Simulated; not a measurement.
# Si: a jump of K

How high is the barrier in Si when interstitial K hops to an equivalent place? Supercell of 16 sites with charge +1; relaxed ends, then a climbing-image band.

Program: an electronic-structure code. Level of theory: DFT PBE, scalar-relativistic, plane waves, PAW. These are calculated values, not measurements.

4 further runs of the same task are left out: 1 that didn't finish, 3 set aside as unsound or not needed.

### 1 The starting structure

The structure is cubic, space group Fd-3m (No. 227). Conventional cell: a = 5.444 Å, b = 5.444 Å, c = 5.444 Å, α = 90.00°, β = 90.00°, γ = 90.00°. Si (site symmetry -43m) has 4 Si at 2.36 Å as nearest neighbours.

Coordinates:

```
Si
1.0
     0.00000    2.72185    2.72185
     2.72185    0.00000    2.72185
     2.72185    2.72185    0.00000
Si
2
Direct
  0.75000 0.75000 0.75000
  0.50000 0.50000 0.50000
```

Source of the structure: the Materials Project (structure only).

(A quick probe on a coarse mesh, which set the mesh and smearing, is not shown.)

### 3 Full relaxation

The input, input.yaml:

```yaml
crystal:
  lattice:
    - [0.0, 2.72185119, 2.72185119]
    - [2.72185119, 0.0, 2.72185119]
    - [2.72185119, 2.72185119, 0.0]
  atoms:
    - { symbol: Si, position: [0.75, 0.75, 0.75] }
    - { symbol: Si, position: [0.5, 0.5, 0.5] }
basis:
  ecutwfc: 420
kpoints:
  mp_grid: { grid: [8, 8, 8] }
hamiltonian:
  xc: pbe
scf:
  occupations: { method: gaussian, width: 0.02 }
output:
  forces: true
  stress: true
  eigenvalues: true
  write_density: true
  write_potential: true
  elf: true
  volumetric_format: npy
relax:
  adjacent_minimum: "off"
  f_tol: 0.005
  max_steps: 80
  cell: { stress_tol: 0.05 }
```

Command:

```sh
$ dft run input.yaml --threads 4 --pin off --max-ram 8192MiB --backend cpu --events-out ev --progress --plain --runs-dir out
```

Further runs follow: relaxing the first end; the band, a jump of 2.34 Å.

**Question.** What will these runs give? Wanted: relaxed cell; volume; barrier forwards; barrier backwards; second end relative to first; highest image; neighbours of K at the start; at the top.

**Answer**, as computed:

| quantity | value |
| --- | --- |
| relaxed cell (conventional) | a = 5.470 Å, b = 5.470 Å, c = 5.470 Å, α = 90.00°, β = 90.00°, γ = 90.00° |
| space group (0.01 Å) | Fd-3m (No. 227) |
| volume | 20.46 Å³/atom |
| barrier forwards | 1.56 eV |
| barrier backwards | 1.56 eV |
| second end relative to first | 0.000 eV |
| highest image | 2 of 0 to 4, climbing |
| band iterations | 5 |
| neighbours of K at the start; at the top | 4 Si at 2.46 Å, 6 Si at 2.77 Å; 6 Si at 2.50 Å, 2 Si at 3.13 Å |

In words: Relaxation raised the volume by 1.5 %. The top lies 1.56 eV above the first end, or 60 kT at room temperature; with a typical attempt rate of 10^13 per second that is roughly 10^-13 events a second. Both ends agree in energy to 1 meV. The input switches the test of curvatures off, so the top was not shown to be a first-order saddle. The small cell leaves errors of about a tenth of an eV.

Timing: 4 timed runs behind this (inputs of 2 to 17 atoms) took 0.25 to 68 s of wall time each, on 4 threads of Intel Xeon 6975P-C (Granite Rapids). Among them: PBE single point, 0.25 s; PBE cell relaxation, 0.91 s. This isn't a like-for-like benchmark. The hosts were shared, so the times are rough. The program was a development build.
